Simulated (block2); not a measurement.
# DMRG/STO-3G run of NBrO (SMILES O=NBr), part 2 of 2

block2 0.5.4. The steps go on from the part before.

## Step 3: The distorted shape: a single-point energy at DMRG/STO-3G

block2_dmrg.py

```python
import numpy as np
from pyscf import cc, dft, gto, mp, scf
from pyblock2._pyscf.ao2mo import integrals as itg
from pyblock2.driver.core import DMRGDriver, SymmetryTypes
from scipy.stats import linregress

mol = gto.M(atom="""
O      1.367741    -1.606704     0.579863
N      0.381021    -1.596384     0.038403
Br    -0.896840     1.283280    -0.355590
""", basis="sto-3g", verbose=3)
print("nao = %d" % (mol.nao))
mf = scf.UHF(mol)
mf.conv_tol = 1e-10
mf.max_cycle = 200
mf.kernel()
if not mf.converged:
    mf = mf.newton().run(mf.mo_coeff, mf.mo_occ)
for _ in range(5):
    mo, _, ok, _ = mf.stability(return_status=True)
    if ok:
        break
    mf.kernel(mf.make_rdm1(mo, mf.mo_occ))
print("E(HF) = %.10f" % (mf.e_tot))
print("reference S^2 = %.4f" % (mf.spin_square()[0]))
ref = mf
pt = mp.MP2(ref, frozen=11).run()
mycc = cc.CCSD(ref, frozen=11)
mycc.max_cycle = 150
mycc.kernel()
print("MP2 total energy = %.10f" % (pt.e_tot))
if mycc.converged:
    print("CCSD total energy = %.10f" % (mycc.e_tot))
    print("E(CCSD(T)) = %.10f" % (mycc.e_tot + mycc.ccsd_t()))
ks = dft.UKS(mol, xc="m06l").set(conv_tol=1e-9, verbose=3).run(mf.make_rdm1())
if ks.converged:
    print("E(M06-L) = %.8f" % (ks.e_tot))
ks = dft.UKS(mol, xc="tpssh").set(conv_tol=1e-9, verbose=3).run(mf.make_rdm1())
if ks.converged:
    print("E(TPSSh) = %.8f" % (ks.e_tot))
ks = dft.UKS(mol, xc="tpss").set(conv_tol=1e-9, verbose=3).run(mf.make_rdm1())
if ks.converged:
    print(f"E(TPSS) = {ks.e_tot:.8f}")
ks = dft.UKS(mol, xc="m062x").set(conv_tol=1e-9, verbose=3).run(mf.make_rdm1())
if ks.converged:
    print(f"E(M06-2X) = {ks.e_tot:.8f}")
ncas, n_elec, spin, ecore, h1e, g2e, orb_sym = itg.get_uhf_integrals(mf, ncore=11, ncas=17, pg_symm=False, g2e_symm=8)
driver = DMRGDriver(scratch="./tmp", symm_type=SymmetryTypes.SZ, stack_mem=1500 << 20, n_threads=1)
driver.initialize_system(n_sites=ncas, n_elec=n_elec, spin=spin, orb_sym=orb_sym)
mpo = driver.get_qc_mpo(h1e=h1e, g2e=g2e, ecore=ecore, iprint=1)
ket = driver.get_random_mps(tag="GS", bond_dim=55, nroots=1)
bond_dims = [55] * 4 + [112] * 2 + [225] * 2
noises = [0.0001] * 4 + [0.0001] * 2 + [1e-05] * 2 + [0]
thrds = [1e-09] * 8
e = driver.dmrg(mpo, ket, n_sweeps=14, tol=1e-06, bond_dims=bond_dims, noises=noises, thrds=thrds, iprint=1)
ms, dws, es = driver.get_dmrg_results()
print("discarded weight = %.3e" % (dws[-1]))
print("E(final) = %.10f" % (e))
dm1 = driver.get_1pdm(ket)
print("NOONs =", np.round(np.concatenate([np.linalg.eigvalsh(x)[::-1] for x in dm1]), 5).tolist())
print("single-orbital entropies =", np.round(driver.get_orbital_entropies(ket, orb_type=1), 4).tolist())
print(f"largest bipartite entropy = {max(driver.get_bipartite_entanglement(ket)):.4f}")
ket = driver.adjust_mps(ket, dot=2)[0]
back = [135, 112, 90, 67]
driver.dmrg(mpo, ket, n_sweeps=4 * len(back), tol=0, bond_dims=[m for m in back for _ in range(4)], noises=[0] * (4 * len(back)), thrds=[1e-9] * (4 * len(back)), iprint=1)
ms, dws, es = driver.get_dmrg_results()
ms, dws, es = ms[3::4], dws[3::4], np.array(es)[3::4, 0]
fit = linregress(dws, es)
print("M values =", np.round(ms, 1).tolist())
print("DW(M) =", np.round(dws, 12).tolist())
print("E(M) =", np.round(es, 9).tolist())
print(f"E(DW -> 0) = {fit.intercept:.8f}")
print("extrapolation error = %.3e" % (abs(fit.intercept - es.min()) / 5))
```

On the command line:

```sh
$ python block2_dmrg.py
```

Standard output:

```text
nao = 28
converged SCF energy = -2671.97927635567  <S^2> = 8.4917673e-10  2S+1 = 1
<class 'pyscf.scf.uhf.UHF'> wavefunction has an internal instability
converged SCF energy = -2672.15707385775  <S^2> = 1.0817436  2S+1 = 2.3080239
<class 'pyscf.scf.uhf.UHF'> wavefunction has an internal instability
converged SCF energy = -2672.15809455975  <S^2> = 1.0952132  2S+1 = 2.3196665
<class 'pyscf.scf.uhf.UHF'> wavefunction has an internal instability
converged SCF energy = -2672.1580945509  <S^2> = 1.0952698  2S+1 = 2.3197153
<class 'pyscf.scf.uhf.UHF'> wavefunction has an internal instability
converged SCF energy = -2672.15809456003  <S^2> = 1.0952222  2S+1 = 2.3196743
<class 'pyscf.scf.uhf.UHF'> wavefunction has an internal instability
converged SCF energy = -2672.15809456027  <S^2> = 1.0952178  2S+1 = 2.3196705
E(HF) = -2672.1580945603
reference S^2 = 1.0952
E(UMP2) = -2672.25983319549  E_corr = -0.101738635213939
E(SCS-UMP2) = -2672.25716370094  E_corr = -0.0990691406687151
UCCSD not converged
E(UCCSD) = -2672.279329244117  E_corr = -0.121234683842853
MP2 total energy = -2672.2598331955

WARN: HOMO -0.0330677327674251 >= LUMO -0.0329456172276666

WARN: HOMO -0.100765847992041 >= LUMO -0.100414884275417

WARN: HOMO -0.0618611660714437 >= LUMO -0.0616699627864703

WARN: HOMO -0.0677443998345121 >= LUMO -0.0667528343645309

WARN: HOMO -0.103349690671975 >= LUMO -0.103740052304349

SCF not converged.
SCF energy = -2670.41868103859 after 50 cycles  <S^2> = 0.00054047354  2S+1 = 1.0010804

WARN: HOMO -0.092459243495972 >= LUMO -0.0924414806706247

WARN: HOMO -0.0714227706796316 >= LUMO -0.0711957227623397

WARN: HOMO -0.0725676265479753 >= LUMO -0.0718539342262104

SCF not converged.
SCF energy = -2673.79655585673 after 50 cycles  <S^2> = 1.171345e-06  2S+1 = 1.0000023

WARN: HOMO -0.0830037900742888 >= LUMO -0.0824758118103455

WARN: HOMO -0.0874806929916005 >= LUMO -0.0865166913906861

WARN: HOMO -0.0330399035120092 >= LUMO -0.0325508714314524

SCF not converged.
SCF energy = -2670.50782859068 after 50 cycles  <S^2> = 0.98780443  2S+1 = 2.2251332
converged SCF energy = -2674.09035343955  <S^2> = 1.0014275  2S+1 = 2.2373444
E(M06-2X) = -2674.09035344
integral symmetrize error =  0.0
integral cutoff error =  0.0
mpo terms =     131206

Build MPO | Nsites =    17 | Nterms =     131206 | Algorithm = FastBIP | Cutoff = 1.00e-20
 Site =     0 /    17 .. Mmpo =    26 DW = 0.00e+00 NNZ =       26 SPT = 0.0000 Tmvc = 0.006 T = 0.018
 Site =     1 /    17 .. Mmpo =   106 DW = 0.00e+00 NNZ =      123 SPT = 0.9554 Tmvc = 0.007 T = 0.024
 Site =     2 /    17 .. Mmpo =   154 DW = 0.00e+00 NNZ =     2427 SPT = 0.8513 Tmvc = 0.008 T = 0.031
 Site =     3 /    17 .. Mmpo =   214 DW = 0.00e+00 NNZ =     2991 SPT = 0.9092 Tmvc = 0.009 T = 0.035
 Site =     4 /    17 .. Mmpo =   290 DW = 0.00e+00 NNZ =     4587 SPT = 0.9261 Tmvc = 0.010 T = 0.040
 Site =     5 /    17 .. Mmpo =   382 DW = 0.00e+00 NNZ =     6327 SPT = 0.9429 Tmvc = 0.014 T = 0.048
 Site =     6 /    17 .. Mmpo =   490 DW = 0.00e+00 NNZ =     8103 SPT = 0.9567 Tmvc = 0.015 T = 0.053
 Site =     7 /    17 .. Mmpo =   614 DW = 0.00e+00 NNZ =     9807 SPT = 0.9674 Tmvc = 0.020 T = 0.065
 Site =     8 /    17 .. Mmpo =   614 DW = 0.00e+00 NNZ =    58475 SPT = 0.8449 Tmvc = 0.026 T = 0.123
 Site =     9 /    17 .. Mmpo =   490 DW = 0.00e+00 NNZ =     9807 SPT = 0.9674 Tmvc = 0.010 T = 0.042
 Site =    10 /    17 .. Mmpo =   382 DW = 0.00e+00 NNZ =     8103 SPT = 0.9567 Tmvc = 0.008 T = 0.031
 Site =    11 /    17 .. Mmpo =   290 DW = 0.00e+00 NNZ =     6327 SPT = 0.9429 Tmvc = 0.008 T = 0.028
 Site =    12 /    17 .. Mmpo =   214 DW = 0.00e+00 NNZ =     4587 SPT = 0.9261 Tmvc = 0.003 T = 0.017
 Site =    13 /    17 .. Mmpo =   154 DW = 0.00e+00 NNZ =     2991 SPT = 0.9092 Tmvc = 0.002 T = 0.011
 Site =    14 /    17 .. Mmpo =   106 DW = 0.00e+00 NNZ =     2427 SPT = 0.8513 Tmvc = 0.001 T = 0.007
 Site =    15 /    17 .. Mmpo =    26 DW = 0.00e+00 NNZ =      123 SPT = 0.9554 Tmvc = 0.000 T = 0.001
 Site =    16 /    17 .. Mmpo =     1 DW = 0.00e+00 NNZ =       26 SPT = 0.0000 Tmvc = 0.000 T = 0.000
Ttotal =      0.575 Tmvc-total = 0.147 MPO bond dimension =   614 MaxDW = 0.00e+00
NNZ =       127257 SIZE =      1802880 SPT = 0.9294

Rank =     0 Ttotal =      0.579 MPO method = FastBipartite bond dimension =     614 NNZ =       127257 SIZE =      1802880 SPT = 0.9294

Sweep =    0 | Direction =  forward | Bond dimension =   55 | Noise =  1.00e-04 | Dav threshold =  1.00e-09
Time elapsed =      5.838 | E =   -2672.2606976110 | DW = 3.02976e-05

Sweep =    1 | Direction = backward | Bond dimension =   55 | Noise =  1.00e-04 | Dav threshold =  1.00e-09
Time elapsed =      9.383 | E =   -2672.2808700492 | DE = -2.02e-02 | DW = 7.50161e-05

Sweep =    2 | Direction =  forward | Bond dimension =   55 | Noise =  1.00e-04 | Dav threshold =  1.00e-09
Time elapsed =     12.757 | E =   -2672.2823918989 | DE = -1.52e-03 | DW = 1.12390e-04

Sweep =    3 | Direction = backward | Bond dimension =   55 | Noise =  1.00e-04 | Dav threshold =  1.00e-09
Time elapsed =     16.261 | E =   -2672.2825780198 | DE = -1.86e-04 | DW = 1.33754e-04

Sweep =    4 | Direction =  forward | Bond dimension =  112 | Noise =  1.00e-04 | Dav threshold =  1.00e-09
Time elapsed =     22.486 | E =   -2672.2837393136 | DE = -1.16e-03 | DW = 4.93321e-06

Sweep =    5 | Direction = backward | Bond dimension =  112 | Noise =  1.00e-04 | Dav threshold =  1.00e-09
Time elapsed =     32.404 | E =   -2672.2852009221 | DE = -1.46e-03 | DW = 1.00443e-05

Sweep =    6 | Direction =  forward | Bond dimension =  225 | Noise =  1.00e-05 | Dav threshold =  1.00e-09
Time elapsed =     51.010 | E =   -2672.2855161967 | DE = -3.15e-04 | DW = 8.00023e-08

Sweep =    7 | Direction = backward | Bond dimension =  225 | Noise =  1.00e-05 | Dav threshold =  1.00e-09
Time elapsed =     82.312 | E =   -2672.2861235447 | DE = -6.07e-04 | DW = 1.23336e-07

Sweep =    8 | Direction =  forward | Bond dimension =  225 | Noise =  0.00e+00 | Dav threshold =  1.00e-07
Time elapsed =     98.119 | E =   -2672.2861240408 | DE = -4.96e-07 | DW = 3.63195e-09

discarded weight = 3.632e-09
E(final) = -2672.2861240408
NOONs = [1.0, 1.0, 1.0, 1.0, 1.0, 0.99999, 0.99997, 0.99894, 0.99512, 0.98843, 0.98643, 0.98533, 0.96015, 0.61795, 0.3966, 0.05821, 0.01289, 1.0, 1.0, 1.0, 1.0, 1.0, 0.99999, 0.99996, 0.99894, 0.99513, 0.98842, 0.98543, 0.98366, 0.9602, 0.61754, 0.3969, 0.06092, 0.0129]
single-orbital entropies = [0.0, 0.0, 0.0, 0.0, 0.0, 0.0453, 0.029, 0.0334, 0.2681, 0.2574, 0.2092, 1.148, 0.7838, 0.524, 1.1027, 0.9482, 0.1334]
largest bipartite entropy = 1.9499

Sweep =    0 | Direction = backward | Bond dimension =  135 | Noise =  0.00e+00 | Dav threshold =  1.00e-09
Time elapsed =     13.732 | E =   -2672.2861255951 | DW = 6.95482e-06

Sweep =    1 | Direction =  forward | Bond dimension =  135 | Noise =  0.00e+00 | Dav threshold =  1.00e-09
Time elapsed =     24.403 | E =   -2672.2861117367 | DE = 1.39e-05 | DW = 5.51459e-06

Sweep =    2 | Direction = backward | Bond dimension =  135 | Noise =  0.00e+00 | Dav threshold =  1.00e-09
Time elapsed =     34.925 | E =   -2672.2861109339 | DE = 8.03e-07 | DW = 4.99172e-06

Sweep =    3 | Direction =  forward | Bond dimension =  135 | Noise =  0.00e+00 | Dav threshold =  1.00e-09
Time elapsed =     45.041 | E =   -2672.2861109759 | DE = -4.19e-08 | DW = 4.99939e-06

Sweep =    4 | Direction = backward | Bond dimension =  112 | Noise =  0.00e+00 | Dav threshold =  1.00e-09
Time elapsed =     53.943 | E =   -2672.2860977901 | DE = 1.32e-05 | DW = 2.40035e-05

Sweep =    5 | Direction =  forward | Bond dimension =  112 | Noise =  0.00e+00 | Dav threshold =  1.00e-09
Time elapsed =     61.921 | E =   -2672.2860680074 | DE = 2.98e-05 | DW = 1.91237e-05

Sweep =    6 | Direction = backward | Bond dimension =  112 | Noise =  0.00e+00 | Dav threshold =  1.00e-09
Time elapsed =     70.230 | E =   -2672.2860659536 | DE = 2.05e-06 | DW = 1.62358e-05

Sweep =    7 | Direction =  forward | Bond dimension =  112 | Noise =  0.00e+00 | Dav threshold =  1.00e-09
Time elapsed =     78.151 | E =   -2672.2860660399 | DE = -8.63e-08 | DW = 1.62142e-05

Sweep =    8 | Direction = backward | Bond dimension =   90 | Noise =  0.00e+00 | Dav threshold =  1.00e-09
Time elapsed =     85.458 | E =   -2672.2860295247 | DE = 3.65e-05 | DW = 7.83859e-05

Sweep =    9 | Direction =  forward | Bond dimension =   90 | Noise =  0.00e+00 | Dav threshold =  1.00e-09
Time elapsed =     91.647 | E =   -2672.2859156193 | DE = 1.14e-04 | DW = 7.07306e-05

Sweep =   10 | Direction = backward | Bond dimension =   90 | Noise =  0.00e+00 | Dav threshold =  1.00e-09
Time elapsed =     98.044 | E =   -2672.2859222681 | DE = -6.65e-06 | DW = 5.71096e-05

Sweep =   11 | Direction =  forward | Bond dimension =   90 | Noise =  0.00e+00 | Dav threshold =  1.00e-09
Time elapsed =    104.442 | E =   -2672.2859228086 | DE = -5.40e-07 | DW = 5.67648e-05

Sweep =   12 | Direction = backward | Bond dimension =   67 | Noise =  0.00e+00 | Dav threshold =  1.00e-09
Time elapsed =    109.485 | E =   -2672.2857925269 | DE = 1.30e-04 | DW = 3.83305e-04

Sweep =   13 | Direction =  forward | Bond dimension =   67 | Noise =  0.00e+00 | Dav threshold =  1.00e-09
Time elapsed =    113.675 | E =   -2672.2849645134 | DE = 8.28e-04 | DW = 3.53906e-04

Sweep =   14 | Direction = backward | Bond dimension =   67 | Noise =  0.00e+00 | Dav threshold =  1.00e-09
Time elapsed =    117.838 | E =   -2672.2850629985 | DE = -9.85e-05 | DW = 2.67703e-04

Sweep =   15 | Direction =  forward | Bond dimension =   67 | Noise =  0.00e+00 | Dav threshold =  1.00e-09
Time elapsed =    121.953 | E =   -2672.2850689932 | DE = -5.99e-06 | DW = 2.68001e-04

M values = [135, 112, 90, 67]
DW(M) = [4.999394e-06, 1.6214249e-05, 5.6764801e-05, 0.00026800057]
E(M) = [-2672.286110976, -2672.28606604, -2672.285922809, -2672.285068993]
E(DW -> 0) = -2672.28613578
extrapolation error = 4.960e-06
```

It took 4.7 min on 1 thread of Arm Neoverse V1, shared host; peak memory 0.73 GiB.

## Step 4: Results

The summary covers parts 1 to 2.

Level: DMRG/STO-3G, 11 core orbitals frozen.

| quantity | value |
| --- | --- |
| run 1, DMRG/STO-3G: total energy | -2672.31924 Eh |
| run 1, DMRG/STO-3G: T1 diagnostic of the CCSD step | 0.015 |
| distorted shape: total energy | -2672.28612 Eh |
| energy change with the N2–Br3 bond stretched from 2.117 to 3.175 Å | 0.901 eV |

With the N2–Br3 bond stretched from 2.117 to 3.175 Å the energy rises by 0.90 eV (20.8 kcal/mol). The first shape isn't relaxed at this level, so the change isn't measured from a minimum. The minimal basis adds a large error of its own.
